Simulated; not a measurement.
# CdHg3O4: from a guess to a relaxed structure

The task: take a trial cell of CdHg3O4 to zero force and stress.

Program: an electronic-structure code. Level of theory: DFT PBE, scalar-relativistic, plane waves, PAW. These are calculated values, not measurements.

**1. The system as given**

Symmetry: P4/mmm, No. 123, tetragonal system. Conventional cell: a = 3.683 Å, b = 3.683 Å, c = 10.418 Å, α = 90.00°, β = 90.00°, γ = 90.00°. Around Cd (site symmetry 4/mmm) lie 6 O at 2.60 Å. Hg (site symmetry 4mm) is surrounded by 6 O at 2.60 Å. Around Hg (site symmetry 4/mmm) lie 6 O at 2.60 Å. O (site symmetry 4/mmm) has 4 Cd at 2.60 Å and 2 Hg at 2.60 Å as nearest neighbours. Around O (site symmetry 4mm) lie 5 Hg at 2.60 Å and 1 Cd at 2.60 Å. O (site symmetry 4/mmm) has 6 Hg at 2.60 Å as nearest neighbours.

Coordinates:

```
Cd Hg O
1.0
     3.68349    0.00000    0.00000
     0.00000    3.68349    0.00000
     0.00000    0.00000   10.41848
Cd Hg O
1 3 4
Direct
  0.50000 0.50000 0.00000
  0.00000 0.00000 0.75000
  0.00000 0.00000 0.25000
  0.50000 0.50000 0.50000
  0.00000 0.00000 0.00000
  0.50000 0.50000 0.25000
  0.00000 0.00000 0.50000
  0.50000 0.50000 0.75000
```

The start is an ordering of an alloy on its end members' structure types: elements ordered on the sites of the CdO type, Cd/Hg on Cd (P4/mmm, No. 123).

**2. Probe: one point on a coarse mesh**

The input, input.yaml:

```yaml
crystal:
  lattice:
    - [3.6834895, 0.0, 0.0]
    - [0.0, 3.6834895, 0.0]
    - [0.0, 0.0, 10.41848162]
  atoms:
    - { symbol: Cd, position: [0.5, 0.5, 0.0] }
    - { symbol: Hg, position: [0.0, 0.0, 0.75] }
    - { symbol: Hg, position: [0.0, 0.0, 0.25] }
    - { symbol: Hg, position: [0.5, 0.5, 0.5] }
    - { symbol: O, position: [0.0, 0.0, 0.0] }
    - { symbol: O, position: [0.5, 0.5, 0.25] }
    - { symbol: O, position: [0.0, 0.0, 0.5] }
    - { symbol: O, position: [0.5, 0.5, 0.75] }
basis:
  ecutwfc: 420
kpoints:
  mp_grid: { grid: [6, 6, 2] }
hamiltonian:
  xc: pbe
scf:
  occupations: { method: gaussian, width: 0.1 }
  lower_state_search: "off"
output:
  forces: true
  stress: true
  eigenvalues: true
```

Started as:

```sh
$ dft run input.yaml --threads 1 --pin off --max-ram 2560MiB --backend cpu --events-out ev --progress --plain --runs-dir out
```

Standard output, cut to the lines that bear on the results:

```text
[...]
SCF converged after 7 iterations
Free energy (F): -51956.089079 eV
[...]
E sigma→0 (E₀):  -51956.082347 eV
Entropy (-TS):   -0.013464 eV (-1.683 meV/atom)
Fermi energy:    8.915019 eV
[...]
--- Forces (eV/Å), atoms counted from 1 ---
  atom   1  Cd    -0.00000000    -0.00000000    -0.00000000
  atom   2  Hg    -0.00000000     0.00000000     0.00024226
  atom   3  Hg     0.00000000     0.00000000    -0.00024226
  atom   4  Hg     0.00000000    -0.00000000     0.00000000
  atom   5  O     -0.00000000     0.00000000     0.00000000
  atom   6  O      0.00000000     0.00000000    -0.19471357
  atom   7  O      0.00000000     0.00000000     0.00000000
  atom   8  O     -0.00000000     0.00000000     0.19471357
[...]
--- Stress (GPa, compression-positive) ---
      -13.576750       0.000000      -0.000000
        0.000000     -13.576750      -0.000000
       -0.000000      -0.000000     -13.583176
  P = ⅓ Tr σ = -13.5789 GPa (-135.789 kbar)
--- Band table (eV; the first three rows and the last of 20) ---
[...]
```

It took 8.9 s on 1 thread of Arm Neoverse V1, shared host; peak memory 0.45 GiB.

From the probe: pressure -13.6 GPa, largest force 0.19 eV/Å, gap on this mesh none (metal). A guess like this is first relaxed loosely on the coarse mesh.

**3. Coarse relaxation**

input.yaml: that of step 2 with these lines changed.

```diff
@@ -27 +27,6 @@
   eigenvalues: true
+relax:
+  adjacent_minimum: "off"
+  f_tol: 0.04
+  max_steps: 70
+  cell: { stress_tol: 0.4 }
```

Started as:

```sh
$ dft run input.yaml --threads 1 --pin off --max-ram 2560MiB --backend cpu --events-out ev --progress --plain --runs-dir out
```

Standard output:

```text
Warning: RAYON_NUM_THREADS=1 ignored (pool sized by the plan → 1); use --threads N
Engine: dft, aarch64-unknown-linux-gnu
Pseudopotentials: kind: paw
Pseudopotential: Cd, paw, valence charge 20, recommended cutoff 420 eV (normal), Cd.paw
Pseudopotential: Hg, paw, valence charge 20, recommended cutoff 420 eV (normal), Hg.paw
Pseudopotential: O, paw, valence charge 6, recommended cutoff 420 eV (normal), O.paw
Functional definition: PBE
  parameter kappa = 0.804
  parameter beta = 0.06672455060314922
  exchange = pbe_x(kappa = kappa, mu = beta*pi^2/3)
  correlation = pbe_c(beta = beta)
Crystal: 8 atoms, lattice volume = 141.359 Å³
Basis set: ecut = 420 eV, 2755 PW (Γ), exchange–correlation on 50×50×144 points (8 copies of the dense FFT grid, shifted against one another)
Bands: 63, of which v1, the nominal top of the filled ones, is band 52 counted from 1 (51 counted from 0)
Symmetry: 16 space group operations
Space group: P4/mmm (ITA 123), of the structure as read, at distance tolerance 5.2e-5 Å
k-points: 20 of 72
Non-local potential: Cd, projectors of the file, l = 0: 3, l = 1: 2, l = 2: 2, l = 3: 1
Non-local potential: Hg, projectors of the file, l = 0: 3, l = 1: 2, l = 2: 2, l = 3: 1
Non-local potential: O, projectors of the file, l = 0: 2, l = 1: 2, l = 2: 1
PAW form: soft (Blöchl's): semilocal exchange-correlation on the pseudo side does not see the compensation charge
PAW one-centre angular grid: Cd, 590 points (default); XC on 64 Gauss nodes
PAW one-centre angular grid: Hg, 590 points (default); XC on 64 Gauss nodes
PAW one-centre angular grid: O, 110 points (default); XC on 64 Gauss nodes
Initial density: superposition of atomic densities (neutral atoms: chi_scale 0, normalization atom), corrected by the library's trained network
Initial wavefunctions: pseudopotential atomic-orbital guess
Functional: x = pbe(κ = 0.804, μ = 0.2195149727645171), c = pbe(β = 0.06672455060314922)
SCF iter   1: F=—  HF=-51956.089030 eV  |F-HF|=—  |Δ(HF+E_count)|=         —  Δρ=2.78e-3  dr2=3.28e-2  ethr=1.77e-3  ⟨swp⟩=5.2  Hψ=4103  notcnv=0  defer=16
preconditioner: auto → LDOS  [insulator: Δε(μ)=0.166 eV  Ē_g=11.133 eV  σ=0.100 eV  W_gap=0.61  n_scr=48 (ndim 8)  ℏωp=26.5 eV  f_vac=0.026  D(μ)=2.65/eV (n_scr^D=18)  ε∞_Penn≈6.7  β→1.0]
SCF iter   2: F=—  HF=-51956.090126 eV  |F-HF|=—  |Δ(HF+E_count)|=   1.10e-3  Δρ=1.41e-3  dr2=5.45e-3  ethr=3.15e-5  ⟨swp⟩=2.2  Hψ=1800  notcnv=0  defer=24
SCF iter   3: F=—  HF=-51956.089496 eV  |F-HF|=—  |Δ(HF+E_count)|=   6.30e-4  Δρ=8.33e-4  dr2=1.58e-3  ethr=5.24e-6  ⟨swp⟩=2.0  Hψ=1880  notcnv=0  defer=24
SCF iter   4: F=—  HF=-51956.089130 eV  |F-HF|=—  |Δ(HF+E_count)|=   3.66e-4  Δρ=1.70e-4  dr2=8.58e-5  ethr=1.52e-6  ⟨swp⟩=2.0  Hψ=2084  notcnv=0  defer=21
SCF iter   5: F=—  HF=-51956.089078 eV  |F-HF|=—  |Δ(HF+E_count)|=   5.14e-5  Δρ=5.11e-5  dr2=5.27e-6  ethr=8.25e-8  ⟨swp⟩=1.8  Hψ=1227  notcnv=0  defer=21
SCF iter   6: F=—  HF=-51956.089079 eV  |F-HF|=—  |Δ(HF+E_count)|=   5.12e-7  Δρ=1.23e-5  dr2=2.17e-7  ethr=5.06e-9  ⟨swp⟩=2.1  Hψ=1424  notcnv=0  defer=21
SCF iter   7: F=-51956.089079 eV  HF=-51956.089079 eV  |F-HF|=1.70e-8  |Δ(HF+E_count)|=   1.60e-8  Δρ=3.84e-6  dr2=2.51e-8  ethr=9.62e-11  ⟨swp⟩=8.8  Hψ=5107  notcnv=0
SCF 1 converged in 7 iterations: F = -51956.089079 eV  dr2 = 2.51e-8
relax step   1: F+E_penalty+E_count = -51956.08907878 eV  Δ(F+E_penalty+E_count) = +0.000e0 eV  max|allowed force component| = 1.947e-1 eV/Å  Δτ_max = 0.0000 Å  P = -13.579 GPa  Ω = 141.359 Å³  (7 SCF iters, dr2 threshold 1.00e-7 eV, accepted)
Crystal: 8 atoms, lattice volume = 121.685 Å³
Basis set: ecut = 420 eV, 2381 PW (Γ), exchange–correlation on 50×50×144 points (8 copies of the dense FFT grid, shifted against one another)
Initial density: handed on by an earlier stage of this run
Initial wavefunctions: those handed on with the density
iter 1 solved again at ethr=2.10e-4 eV; its pass at ethr=3.10e-3 eV (dr2=2.19e-1 eV) is discarded
SCF iter   1: F=—  HF=-51957.364909 eV  |F-HF|=—  |Δ(HF+E_count)|=         —  Δρ=9.43e-3  dr2=2.16e-1  ethr=2.10e-4  ⟨swp⟩=1.4  Hψ=5257  notcnv=0
preconditioner: auto → Kerker (q_TF=auto, 2.658 Å⁻¹)  [metal: Δε(μ)=0.024 eV  Ē_g=12.002 eV  σ=0.100 eV  W_gap=0.13  n_scr=48 (ndim 8)  ℏωp=28.6 eV  f_vac=0.001  D(μ)=2.46/eV (n_scr^D=18)]
SCF iter   2: F=—  HF=-51957.347050 eV  |F-HF|=—  |Δ(HF+E_count)|=   1.79e-2  Δρ=5.39e-3  dr2=1.10e-1  ethr=2.07e-4  ⟨swp⟩=1.1  Hψ=1261  notcnv=0
SCF iter   3: F=—  HF=-51957.333194 eV  |F-HF|=—  |Δ(HF+E_count)|=   1.39e-2  Δρ=1.37e-3  dr2=2.61e-2  ethr=1.06e-4  ⟨swp⟩=1.0  Hψ=1300  notcnv=0
SCF iter   4: F=—  HF=-51957.330152 eV  |F-HF|=—  |Δ(HF+E_count)|=   3.04e-3  Δρ=8.88e-4  dr2=6.96e-3  ethr=2.51e-5  ⟨swp⟩=1.1  Hψ=1398  notcnv=0  defer=4
SCF iter   5: F=—  HF=-51957.329035 eV  |F-HF|=—  |Δ(HF+E_count)|=   1.12e-3  Δρ=4.71e-4  dr2=8.85e-4  ethr=6.70e-6  ⟨swp⟩=2.0  Hψ=1470  notcnv=0  defer=4
SCF iter   6: F=—  HF=-51957.328958 eV  |F-HF|=—  |Δ(HF+E_count)|=   7.74e-5  Δρ=1.71e-4  dr2=6.84e-5  ethr=8.51e-7  ⟨swp⟩=2.0  Hψ=1500  notcnv=0  defer=7
SCF iter   7: F=—  HF=-51957.329003 eV  |F-HF|=—  |Δ(HF+E_count)|=   4.53e-5  Δρ=5.05e-5  dr2=2.80e-6  ethr=6.58e-8  ⟨swp⟩=2.1  Hψ=1800  notcnv=0  defer=7
SCF iter   8: F=-51957.329006 eV  HF=-51957.329005 eV  |F-HF|=1.68e-7  |Δ(HF+E_count)|=   2.10e-6  Δρ=1.47e-5  dr2=3.14e-7  ethr=7.69e-10  ⟨swp⟩=9.0  Hψ=5483  notcnv=0
SCF 2 converged in 8 iterations: F = -51957.329006 eV  dr2 = 3.14e-7
relax step   2: F+E_penalty+E_count = -51957.32900563 eV  Δ(F+E_penalty+E_count) = -1.240e0 eV  max|allowed force component| = 1.954e-1 eV/Å  Δτ_max = 0.0226 Å  P = -4.016 GPa  Ω = 121.685 Å³  energy of the carried Pulay correction = +5.247e-2 eV  (8 SCF iters, dr2 threshold 8.00e-7 eV, accepted)
Crystal: 8 atoms, lattice volume = 114.835 Å³
Basis set: ecut = 420 eV, 2213 PW (Γ), exchange–correlation on 50×50×144 points (8 copies of the dense FFT grid, shifted against one another)
iter 1 solved again at ethr=3.54e-5 eV; its pass at ethr=3.10e-3 eV (dr2=3.68e-2 eV) is discarded
SCF iter   1: F=—  HF=-51957.413740 eV  |F-HF|=—  |Δ(HF+E_count)|=         —  Δρ=5.89e-3  dr2=3.63e-2  ethr=3.54e-5  ⟨swp⟩=1.7  Hψ=5323  notcnv=0
preconditioner: auto → Kerker (q_TF=auto, 2.684 Å⁻¹)  [metal: Δε(μ)=0.028 eV  Ē_g=12.368 eV  σ=0.100 eV  W_gap=0.16  n_scr=48 (ndim 8)  ℏωp=29.4 eV  f_vac=0.000  D(μ)=2.63/eV (n_scr^D=18)]
SCF iter   2: F=—  HF=-51957.408707 eV  |F-HF|=—  |Δ(HF+E_count)|=   5.03e-3  Δρ=3.05e-3  dr2=1.47e-2  ethr=3.49e-5  ⟨swp⟩=1.0  Hψ=1260  notcnv=0
SCF iter   3: F=—  HF=-51957.406418 eV  |F-HF|=—  |Δ(HF+E_count)|=   2.29e-3  Δρ=6.31e-4  dr2=3.16e-3  ethr=1.42e-5  ⟨swp⟩=1.3  Hψ=1270  notcnv=0
SCF iter   4: F=—  HF=-51957.406068 eV  |F-HF|=—  |Δ(HF+E_count)|=   3.50e-4  Δρ=3.32e-4  dr2=1.00e-3  ethr=3.03e-6  ⟨swp⟩=1.7  Hψ=1281  notcnv=0
SCF iter   5: F=—  HF=-51957.405929 eV  |F-HF|=—  |Δ(HF+E_count)|=   1.39e-4  Δρ=2.03e-4  dr2=2.50e-4  ethr=9.62e-7  ⟨swp⟩=1.2  Hψ=1265  notcnv=0
SCF iter   6: F=—  HF=-51957.405859 eV  |F-HF|=—  |Δ(HF+E_count)|=   7.00e-5  Δρ=8.22e-5  dr2=2.67e-5  ethr=2.40e-7  ⟨swp⟩=1.7  Hψ=1341  notcnv=0  defer=1
SCF iter   7: F=—  HF=-51957.405861 eV  |F-HF|=—  |Δ(HF+E_count)|=   2.71e-6  Δρ=2.72e-5  dr2=1.45e-6  ethr=2.57e-8  ⟨swp⟩=2.2  Hψ=1686  notcnv=0  defer=1
SCF iter   8: F=-51957.405862 eV  HF=-51957.405862 eV  |F-HF|=1.56e-7  |Δ(HF+E_count)|=   5.16e-7  Δρ=8.02e-6  dr2=2.40e-7  ethr=7.69e-10  ⟨swp⟩=6.5  Hψ=4569  notcnv=0
SCF 3 converged in 8 iterations: F = -51957.405862 eV  dr2 = 2.40e-7
relax step   3: F+E_penalty+E_count = -51957.40586178 eV  Δ(F+E_penalty+E_count) = -7.686e-2 eV  max|allowed force component| = 4.631e-2 eV/Å  Δτ_max = 0.0439 Å  P = +2.320 GPa  Ω = 114.835 Å³  energy of the carried Pulay correction = +7.264e-2 eV  (8 SCF iters, dr2 threshold 8.00e-7 eV, accepted)
[... 12 lines left out ...]
relax step   4: F+E_penalty+E_count = -51957.41561104 eV  Δ(F+E_penalty+E_count) = -9.749e-3 eV  max|allowed force component| = 3.587e-2 eV/Å  Δτ_max = 0.0088 Å  P = -0.013 GPa  Ω = 117.093 Å³  energy of the carried Pulay correction = +6.587e-2 eV  (7 SCF iters, dr2 threshold 8.00e-7 eV, accepted)
[... 11 lines left out ...]
relax step   5: F+E_penalty+E_count = -51957.38841572 eV  Δ(F+E_penalty+E_count) = +2.720e-2 eV  max|allowed force component| = 3.575e-2 eV/Å  Δτ_max = 0.0000 Å  P = -0.443 GPa  Ω = 117.093 Å³  stress off target by 4.72e-1 GPa  SCF on the basis re-selected at this cell (its energy is not comparable with the rows above)  (6 SCF iters)
[... 11 lines left out ...]
relax step   6: F+E_penalty+E_count = -51957.39051000 eV  Δ(F+E_penalty+E_count) = -2.094e-3 eV  max|allowed force component| = 5.499e-3 eV/Å  Δτ_max = 0.0059 Å  P = +0.015 GPa  Ω = 116.650 Å³  energy of the carried Pulay correction = +1.226e-3 eV  (6 SCF iters, dr2 threshold 5.58e-7 eV, accepted)
iter 1 solved again at ethr=9.53e-8 eV; its pass at ethr=3.10e-3 eV (dr2=9.92e-5 eV) is discarded
SCF iter   1: F=—  HF=-51957.389452 eV  |F-HF|=—  |Δ(HF+E_count)|=         —  Δρ=3.03e-5  dr2=5.52e-7  ethr=9.53e-8  ⟨swp⟩=3.0  Hψ=7033  notcnv=0
preconditioner: auto → Kerker (q_TF=auto, 2.677 Å⁻¹)  [metal: Δε(μ)=0.027 eV  Ē_g=12.248 eV  σ=0.100 eV  W_gap=0.15  n_scr=48 (ndim 8)  ℏωp=29.2 eV  f_vac=0.002  D(μ)=2.53/eV (n_scr^D=18)]
SCF iter   2: F=—  HF=-51957.389249 eV  |F-HF|=—  |Δ(HF+E_count)|=   2.03e-4  Δρ=1.55e-5  dr2=3.33e-7  ethr=5.30e-10  ⟨swp⟩=2.0  Hψ=2184  notcnv=0
SCF iter   3: F=—  HF=-51957.389249 eV  |F-HF|=—  |Δ(HF+E_count)|=   8.75e-8  Δρ=4.29e-6  dr2=1.54e-7  ethr=3.21e-10  ⟨swp⟩=1.0  Hψ=1260  notcnv=0
SCF iter   4: F=—  HF=-51957.389249 eV  |F-HF|=—  |Δ(HF+E_count)|=   4.18e-9  Δρ=2.14e-6  dr2=6.21e-8  ethr=1.49e-10  ⟨swp⟩=1.0  Hψ=1260  notcnv=0
SCF iter   5: F=—  HF=-51957.389249 eV  |F-HF|=—  |Δ(HF+E_count)|=   8.11e-9  Δρ=1.26e-6  dr2=8.93e-9  ethr=5.97e-11  ⟨swp⟩=1.3  Hψ=1270  notcnv=0
SCF iter   6: F=-51957.389249 eV  HF=-51957.389249 eV  |F-HF|=3.71e-10  |Δ(HF+E_count)|=  9.68e-10  Δρ=6.61e-7  dr2=9.33e-10  ethr=4.92e-12  ⟨swp⟩=3.8  Hψ=3208  notcnv=0
SCF 7 converged in 6 iterations: F = -51957.389249 eV  dr2 = 9.33e-10
relax step   7: F+E_penalty+E_count = -51957.38924866 eV  Δ(F+E_penalty+E_count) = +1.261e-3 eV  max|allowed force component| = 5.536e-3 eV/Å  Δτ_max = 0.0000 Å  P = +0.004 GPa  Ω = 116.650 Å³  stress off target by 1.02e-1 GPa  SCF on the basis re-selected at this cell (its energy is not comparable with the rows above)  (6 SCF iters)
basis re-selected at this cell: Δ(F+E_penalty+E_count) = +1.261e-3 eV, ΔP = -0.012 GPa vs the last step (what re-selecting the basis moved, of the pressure what is left beyond the Pulay correction that the steps carried, after the strain that the cell walked since its last selection, with what the two solves' SCF thresholds leave and, on support functions, any second-order correction that the steps lacked; it is no measure of the basis error at this ecutwfc). This SCF's stress stands 1.02e-1 GPa from its target on what of the cell is left free (relax.cell.stress_tol is 4.00e-1 GPa) and its largest allowed force component is 5.54e-3 eV/Å (relax.f_tol is 4.00e-2 eV/Å): within both
SCF converged after 6 iterations
Free energy (F): -51957.389249 eV
Harris-Foulkes:  -51957.389249 eV  (|F-HF|=3.71e-10)
Internal energy: -51957.376610 eV  (E = F + TS)
E sigma→0 (E₀):  -51957.382929 eV
Entropy (-TS):   -0.012639 eV (-1.580 meV/atom)
Fermi energy:    12.445241 eV
--- Per-component energies (eV) ---
  E_band       = -1501.208951
  E_kinetic    = 3000.513006
  E_local      = -11265.141436  (includes V_loc(G=0)·N_el)
  E_nonlocal   = 454.757347
  E_hartree    = 4844.511130
  E_xc         = -1126.100936
  E_vxc        = -1375.939832  (∫ρ·V_xc dr)
  E_paw        = -34548.621294  (= ΣΔE_a)
  E_vpaw       = -2004.430753  (= ΣTr[D̂ρ^β])
  E_aug_tail   = 0.011579  (compensation charges beyond the density's cutoff)
  E_ewald      = -13317.306005
  E_smearing   = -0.012639  (= −TS)
  E_closure    = 0.000000  (closes the sum)
  Σ components = -51957.389249   (vs F -51957.389249, Δ=0.00e0)
--- Forces (eV/Å), atoms counted from 1 ---
  atom   1  Cd    -0.00000000     0.00000000     0.00000000
  atom   2  Hg    -0.00000000     0.00000000    -0.00279638
  atom   3  Hg     0.00000000    -0.00000000     0.00279638
  atom   4  Hg    -0.00000000    -0.00000000     0.00000000
  atom   5  O      0.00000000    -0.00000000     0.00000000
  atom   6  O     -0.00000000     0.00000000    -0.00553572
  atom   7  O     -0.00000000    -0.00000000     0.00000000
  atom   8  O      0.00000000    -0.00000000     0.00553572
  max |Σ_I F_I| component: 1.23e-28 eV/Å
--- Stress (GPa, compression-positive) ---
       -0.045179      -0.000000      -0.000000
       -0.000000      -0.045179      -0.000000
       -0.000000      -0.000000       0.101740
  P = ⅓ Tr σ = 0.0038 GPa (0.038 kbar)
--- Band table (eV; the first three rows and the last of 20) ---
  k-point 0: bands = ["-100.8792", "-100.8494", "-100.8494", "-88.4153", "-49.5072", "-49.5072", "-49.5003", "-49.3878", "-49.3878", "-49.3864", "-49.3587", "-49.3579", "-49.3518", "-49.3518", "-49.3517", "-49.3517", "-5.0941", "-4.7585", "-4.7522", "-4.4180", "5.2212", "5.3518", "5.5881", "5.5881", "5.7389", "6.0899", "6.3114", "6.5158", "6.7005", "6.8753", "6.9190", "6.9190", "7.0835", "7.0835", "7.2323", "7.3676", "7.4654", "7.5307", "7.5307", "7.5878", "8.1259", "9.0232", "9.1020", "9.8134", "9.8134", "10.2570", "10.3931", "10.3931", "10.4389", "10.4389", "10.6283", "10.7773", "10.7773", "13.4689", "14.4370", "15.0874", "19.6548", "21.6172", "21.7450", "23.4763", "24.1738", "24.1738", "24.4920"]
  k-point 1: bands = ["-100.8792", "-100.8494", "-100.8494", "-88.4153", "-49.5072", "-49.5072", "-49.5003", "-49.3878", "-49.3878", "-49.3864", "-49.3586", "-49.3580", "-49.3518", "-49.3518", "-49.3517", "-49.3517", "-5.0333", "-4.9119", "-4.6652", "-4.4135", "5.2216", "5.4582", "5.5877", "5.5877", "5.7390", "6.3008", "6.5380", "6.5734", "6.6679", "6.6887", "6.7150", "6.8786", "6.8786", "7.2063", "7.2063", "7.2294", "7.3745", "7.4301", "7.4301", "7.4613", "8.6893", "8.9703", "9.1109", "9.4995", "9.9946", "9.9946", "10.1442", "10.1442", "10.5086", "10.5086", "10.7923", "10.7923", "12.4449", "12.6100", "14.0608", "15.2146", "19.5400", "20.1232", "23.4770", "24.1674", "24.1674", "24.3742", "24.4330"]
  k-point 2: bands = ["-100.8791", "-100.8494", "-100.8494", "-88.4153", "-49.5084", "-49.5071", "-49.5002", "-49.3896", "-49.3876", "-49.3862", "-49.3584", "-49.3580", "-49.3535", "-49.3535", "-49.3517", "-49.3516", "-4.9907", "-4.6833", "-4.6792", "-4.3742", "5.2369", "5.3285", "5.3918", "5.5545", "5.5812", "6.1118", "6.2611", "6.4531", "6.5798", "6.6530", "6.7379", "6.7909", "6.9030", "6.9711", "7.0890", "7.0989", "7.1524", "7.3145", "7.4179", "7.5464", "8.5374", "8.6810", "8.7560", "9.2160", "9.6376", "10.4907", "10.6301", "10.9463", "10.9615", "11.0973", "11.1362", "11.2539", "12.2319", "14.1930", "14.6840", "15.5015", "19.7390", "20.6917", "20.8277", "21.4904", "23.0281", "23.2229", "24.0286"]
  k-point 19: bands = ["-100.8790", "-100.8492", "-100.8492", "-88.4150", "-49.5116", "-49.5116", "-49.4996", "-49.3943", "-49.3943", "-49.3848", "-49.3583", "-49.3583", "-49.3582", "-49.3582", "-49.3577", "-49.3577", "-4.6364", "-4.5254", "-4.5091", "-4.2766", "5.3059", "5.3059", "5.5468", "5.9267", "6.0300", "6.3218", "6.3218", "6.8139", "6.8139", "6.8245", "6.9082", "6.9264", "7.0536", "7.0536", "7.6616", "7.7006", "7.7099", "7.7100", "7.7383", "7.7557", "8.6097", "8.6097", "8.8691", "8.8691", "9.6403", "9.6403", "9.9244", "9.9244", "10.0198", "10.0477", "10.0789", "10.1987", "14.1247", "14.3720", "14.4914", "16.4095", "19.6720", "19.6720", "20.0280", "20.0280", "21.7828", "21.7828", "21.8376"]
--- Relaxed structure (5 steps of the walk, 5 accepted, 2 SCFs on fresh bases) ---
  F+E_penalty+E_count = -51957.38924866 eV   max|allowed force component| = 5.536e-3 eV/Å   (the final SCF, on the basis selected at the relaxed cell)
  cell:  # Å, volume = 116.6497 Å³
    - [3.4541150166019414, -8.171028741426892e-34, 4.386822827463803e-33]
    - [-1.9065733729996084e-33, 3.4541150166019414, -2.7236788446423806e-34]
    - [1.3948551002678736e-32, -7.703727126598156e-34, 9.777100012785384]
  atoms:
    - { symbol: Cd, position: [0.5, 0.5, -4.162611067640409e-20] }
    - { symbol: Hg, position: [5.421656384994326e-33, 4.440180486357021e-34, 0.7526473717441376] }
    - { symbol: Hg, position: [5.343228155642115e-33, 4.440180486357021e-34, 0.24735262825586235] }
    - { symbol: Hg, position: [0.5, 0.5, 0.5] }
    - { symbol: O, position: [-7.662374896031389e-33, 3.353622980035984e-34, -4.162611067640409e-20] }
    - { symbol: O, position: [0.5, 0.5, 0.24242506204822567] }
    - { symbol: O, position: [-3.4946507467856965e-33, 4.325806012007439e-34, 0.5] }
    - { symbol: O, position: [0.5, 0.5, 0.7575749379517743] }
```

Run time: 69 s. Hardware: 1 thread of Arm Neoverse V1, shared host; peak memory 0.47 GiB.

Step by step:

| step | energy from step 1 (eV/cell) | largest force component (eV/Å) | pressure (GPa) | volume (Å³) |
| --- | --- | --- | --- | --- |
| 1 | 0.0000 | 0.1947 | -13.58 | 141.36 |
| 2 | -1.2399 | 0.1954 | -4.02 | 121.68 |
| 3 | -1.3168 | 0.0463 | 2.32 | 114.84 |
| 4 | -1.3265 | 0.0359 | -0.01 | 117.09 |
| 5 | -1.2993 | 0.0358 | -0.44 | 117.09 |
| 6 | -1.3014 | 0.0055 | 0.02 | 116.65 |
| 7 | -1.3002 | 0.0055 | 0.00 | 116.65 |

Step 1 is the start. Steps 5, 7 each repeat the geometry before them on a plane-wave basis chosen anew, so the energy can jump there without any move.

|  | before | after | change |
| --- | --- | --- | --- |
| a (Å) | 3.683 | 3.454 | -6.2 % |
| b (Å) | 3.683 | 3.454 | -6.2 % |
| c (Å) | 10.418 | 9.777 | -6.2 % |
| volume (Å³/atom) | 17.67 | 14.58 | -17.5 % |
| shortest distance (Å) | 2.605 | 2.370 | -9.0 % |
| space group (0.01 Å) | P4/mmm | P4/mmm | same |

Forces and stress were held to the start's 16 operations: a distortion of lower symmetry was not tested.

(Part 1 of 2 ends here.)
